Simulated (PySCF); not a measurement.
**Ra(OH)2: forces at shaken geometries**

Aim: move all atoms of relaxed Ra(OH)2 at random and read energies and forces. The species was built from a template and needn't be a known compound.

The runs use PySCF 2.14.0; B3LYP, Ra CRENBL with ECP78, O def2-SVP, H def2-SVP; scalar-relativistic core potentials, no spin–orbit coupling.

2 further runs of the same task are left out: 1 for a known fault of the program, 1 that didn't finish.

## 1. Starting geometry

5 atoms, charge 0, spin multiplicity 1.

Bond lengths: Ra1–O2 2.363 Å, Ra1–O4 2.363 Å, O2–H3 0.962 Å, O4–H5 0.962 Å. Angles: O2–Ra1–O4 111.5°, Ra1–O2–H3 161.6°, Ra1–O4–H5 161.6°.

Coordinates:

```
Ra    0.2008   -1.2018    0.0817
O    -0.0180    0.2401    1.9414
H    -0.1439    1.0330    2.4718
O    -0.0180   -0.0248   -1.9561
H    -0.1439    0.6891   -2.5889
```

Formal oxidation states: Ra +2. An earlier session relaxed this geometry at B3LYP, Ra CRENBL with ECP78, O def2-SVP, H def2-SVP (singlet, point group C2v).

Its energy there is -175.693387 Eh.

## 2. Atoms moved at random, σ = 0.03 Å

run.py (the lines that set the calculation)

```python
mol = gto.M(atom='''
Ra     0.18265    -1.21448     0.05916
O      0.00012     0.26342     1.95380
H     -0.15703     1.01968     2.44563
O     -0.00919    -0.03273    -1.94634
H     -0.13947     0.69966    -2.56224''',
    basis={'Ra': 'CRENBL', 'O': 'def2-SVP', 'H': 'def2-SVP'},
    ecp={'Ra': 'CRENBL'},
    charge=0, spin=0)
mf = dft.RKS(mol, xc='B3LYP')
mf.grids.atom_grid = (50, 194)
mf = mf.density_fit()  # fitting sets: Ra AutoAux, O def2-universal-JKFIT, H def2-universal-JKFIT
mf.conv_tol = 1e-08; mf.max_cycle = 55
mf.kernel(dm0)  # dm0: the density of the relaxed state
```

The run is started by

```
OMP_NUM_THREADS=2 python run.py
```

Log:

```text
init E= -175.704310429326
  HOMO = -0.199262746821347  LUMO = -0.054607464845887  gap/eV = 3.93627
cycle= 1 E= -175.690125114659  delta_E= 0.0142  |g|= 0.0318  |ddm|= 0.219
  HOMO = -0.215061874700638  LUMO = -0.0567660476919585  gap/eV = 4.30745
cycle= 2 E= -175.689805774129  delta_E= 0.000319  |g|= 0.0513  |ddm|= 0.12
  HOMO = -0.206326178608761  LUMO = -0.057003552081504  gap/eV = 4.06328
cycle= 3 E= -175.690339127057  delta_E= -0.000533  |g|= 0.00982  |ddm|= 0.0854
  HOMO = -0.207411417561687  LUMO = -0.0570998965480989  gap/eV = 4.09018
cycle= 4 E= -175.690357450459  delta_E= -1.83e-05  |g|= 0.00112  |ddm|= 0.0124
  HOMO = -0.207219284074865  LUMO = -0.0570673854672066  gap/eV = 4.08584
cycle= 5 E= -175.690357646748  delta_E= -1.96e-07  |g|= 0.000799  |ddm|= 0.00272
  HOMO = -0.207204265411463  LUMO = -0.0570597420515639  gap/eV = 4.08564
cycle= 6 E= -175.690357775038  delta_E= -1.28e-07  |g|= 0.000163  |ddm|= 0.00122
  HOMO = -0.207210358072336  LUMO = -0.0570566145942628  gap/eV = 4.08589
cycle= 7 E= -175.690357780943  delta_E= -5.91e-09  |g|= 1.24e-05  |ddm|= 0.000202
  HOMO = -0.207212333096327  LUMO = -0.0570585074499483  gap/eV = 4.08589
Extra cycle  E= -175.690357780957  delta_E= -1.35e-11  |g|= 1.29e-05  |ddm|= 6.21e-05
converged SCF energy = -175.690357780957
```

Wall time 1.3 s (2 threads of Arm Neoverse V2, shared host).

It gives: E = -175.690358 Eh (+0.082 eV from the relaxed state), HOMO -5.64 eV, LUMO -1.55 eV, Mulliken charge on Ra1 +1.01 e, largest force component 2.681 eV/Å. 

```
atom      Fx      Fy  Fz (eV/Å)
 Ra1   0.042   0.138      0.645
  O2   0.475  -2.681     -1.928
  H3  -0.459   2.389      1.554
  O4  -0.093   0.289     -0.367
  H5   0.035  -0.135      0.096
```

## 3. Atoms moved at random, σ = 0.03 Å

run.py (the lines that set the calculation)

```python
mol = gto.M(atom='''
Ra     0.24173    -1.24263     0.10817
O     -0.06389     0.23125     1.93425
H     -0.14613     1.02735     2.49404
O     -0.01236    -0.01033    -1.96996
H     -0.14227     0.72991    -2.61649''',
    basis={'Ra': 'CRENBL', 'O': 'def2-SVP', 'H': 'def2-SVP'},
    ecp={'Ra': 'CRENBL'},
    charge=0, spin=0)
mf = dft.RKS(mol, xc='B3LYP')
mf.grids.atom_grid = (50, 194)
mf = mf.density_fit()  # fitting sets: Ra AutoAux, O def2-universal-JKFIT, H def2-universal-JKFIT
mf.conv_tol = 1e-08; mf.max_cycle = 55
mf.kernel(dm0)  # dm0: the density of the relaxed state
```

The run is started by

```
OMP_NUM_THREADS=2 python run.py
```

Log:

```text
init E= -175.670906408623
  HOMO = -0.212908620081822  LUMO = -0.0611714514100612  gap/eV = 4.12898
cycle= 1 E= -175.691010730635  delta_E= -0.0201  |g|= 0.0322  |ddm|= 0.238
  HOMO = -0.193641295264934  LUMO = -0.0598915042505013  gap/eV = 3.63952
cycle= 2 E= -175.690335262104  delta_E= 0.000675  |g|= 0.0668  |ddm|= 0.209
  HOMO = -0.203265120055709  LUMO = -0.0593853263074209  gap/eV = 3.91517
cycle= 3 E= -175.691314011662  delta_E= -0.000979  |g|= 0.00632  |ddm|= 0.11
  HOMO = -0.203282802896  LUMO = -0.0589770282743665  gap/eV = 3.92676
cycle= 4 E= -175.691322762802  delta_E= -8.75e-06  |g|= 0.00185  |ddm|= 0.012
  HOMO = -0.203539644595043  LUMO = -0.0590057887950159  gap/eV = 3.93297
cycle= 5 E= -175.691323235631  delta_E= -4.73e-07  |g|= 0.00115  |ddm|= 0.0028
  HOMO = -0.203586741973181  LUMO = -0.0590290622398371  gap/eV = 3.93361
cycle= 6 E= -175.691323503954  delta_E= -2.68e-07  |g|= 0.00011  |ddm|= 0.00148
  HOMO = -0.203591163971873  LUMO = -0.059030819817977  gap/eV = 3.93369
cycle= 7 E= -175.69132350712  delta_E= -3.17e-09  |g|= 2.89e-05  |ddm|= 0.000181
  HOMO = -0.203576748423073  LUMO = -0.0590290762988062  gap/eV = 3.93334
Extra cycle  E= -175.691323506711  delta_E= 4.09e-10  |g|= 5.49e-05  |ddm|= 0.000122
converged SCF energy = -175.691323506711
```

Wall time 1.3 s (2 threads of Arm Neoverse V2, shared host).

Result: E = -175.691324 Eh (+0.056 eV from the relaxed state), HOMO -5.54 eV, LUMO -1.61 eV, Mulliken charge on Ra1 +1.01 e, largest force component 1.029 eV/Å. 

```
atom      Fx      Fy  Fz (eV/Å)
 Ra1  -0.128   0.568     -0.541
  O2   0.033   0.451      0.391
  H3   0.015  -0.593     -0.452
  O4  -0.089   0.603     -0.349
  H5   0.169  -1.029      0.951
```

## 4. Atoms moved at random, σ = 0.15 Å

run.py (the lines that set the calculation)

```python
mol = gto.M(atom='''
Ra     0.24592    -1.23217     0.05939
O      0.22305     0.26536     1.97868
H     -0.25784     1.02621     2.48684
O     -0.25338     0.15689    -2.08146
H     -0.08066     0.51925    -2.49344''',
    basis={'Ra': 'CRENBL', 'O': 'def2-SVP', 'H': 'def2-SVP'},
    ecp={'Ra': 'CRENBL'},
    charge=0, spin=0)
mf = dft.RKS(mol, xc='B3LYP')
mf.grids.atom_grid = (50, 194)
mf = mf.density_fit()  # fitting sets: Ra AutoAux, O def2-universal-JKFIT, H def2-universal-JKFIT
mf.conv_tol = 1e-08; mf.max_cycle = 55
mf.kernel(dm0)  # dm0: the density of the relaxed state
```

The run is started by

```
OMP_NUM_THREADS=2 python run.py
```

Log:

```text
init E= -175.336107444561
  HOMO = -0.256591937731005  LUMO = -0.0800146879471733  gap/eV = 4.80491
cycle= 1 E= -175.214615084227  delta_E= 0.121  |g|= 0.398  |ddm|= 1.38
  HOMO = -0.0952998765727492  LUMO = -0.0705374859184147  gap/eV = 0.67382
cycle= 2 E= -175.005634570844  delta_E= 0.209  |g|= 1.04  |ddm|= 3.65
  HOMO = -0.20488643591627  LUMO = -0.0673320847391032  gap/eV = 3.74304
cycle= 3 E= -175.245429183713  delta_E= -0.24  |g|= 0.0662  |ddm|= 2.98
  HOMO = -0.192895954872349  LUMO = -0.0680735796876668  gap/eV = 3.39659
cycle= 4 E= -175.245703105228  delta_E= -0.000274  |g|= 0.0688  |ddm|=  0.2
  HOMO = -0.195024825398198  LUMO = -0.0681116403395201  gap/eV = 3.45348
cycle= 5 E= -175.246651922085  delta_E= -0.000949  |g|= 0.0109  |ddm|= 0.103
  HOMO = -0.195243483916567  LUMO = -0.068026669048912  gap/eV = 3.46175
cycle= 6 E= -175.246674052905  delta_E= -2.21e-05  |g|= 0.0025  |ddm|= 0.017
  HOMO = -0.195800786384029  LUMO = -0.0679448601693871  gap/eV = 3.47914
cycle= 7 E= -175.24667572956  delta_E= -1.68e-06  |g|= 0.000412  |ddm|= 0.00729
  HOMO = -0.195869120692063  LUMO = -0.0679485171107252  gap/eV = 3.48090
cycle= 8 E= -175.246675775846  delta_E= -4.63e-08  |g|= 5.77e-05  |ddm|= 0.00165
  HOMO = -0.195863271973768  LUMO = -0.0679502737588749  gap/eV = 3.48069
cycle= 9 E= -175.246675777081  delta_E= -1.24e-09  |g|= 1.1e-05  |ddm|= 0.000224
  HOMO = -0.195857936014558  LUMO = -0.0679495693151075  gap/eV = 3.48056
Extra cycle  E= -175.246675777067  delta_E= 1.4e-11  |g|= 1.67e-05  |ddm|= 4.56e-05
converged SCF energy = -175.246675777067
```

Run time: 1.4 s. Hardware: 2 threads of Arm Neoverse V2, shared host.

Result: E = -175.246676 Eh (+12.156 eV from the relaxed state), HOMO -5.33 eV, LUMO -1.85 eV, Mulliken charge on Ra1 +1.04 e, largest force component 72.754 eV/Å. 

```
atom       Fx       Fy  Fz (eV/Å)
 Ra1   -0.410    1.628     -0.821
  O2   -1.488    1.471      0.817
  H3    1.474   -2.056     -1.442
  O4  -29.082  -63.853     72.754
  H5   29.507   62.810    -71.309
```

## 5. The displacements side by side

| σ (Å) | energy rise (eV) | harmonic estimate −½ F·u (eV) | largest force component (eV/Å) |
| --- | --- | --- | --- |
| 0.03 | 0.082 | 0.083 | 2.68 |
| 0.03 | 0.056 | 0.056 | 1.03 |
| 0.15 | 12.156 | 15.001 | 72.75 |

Every displacement raises the energy. For a harmonic well the rise equals −½ F·u; the two differ by at most 23 % here (a move with σ = 0.15 Å), from anharmonicity, the grid and the small forces left at the relaxed point. The bases are small and lack diffuse functions. Spin–orbit coupling is left out.
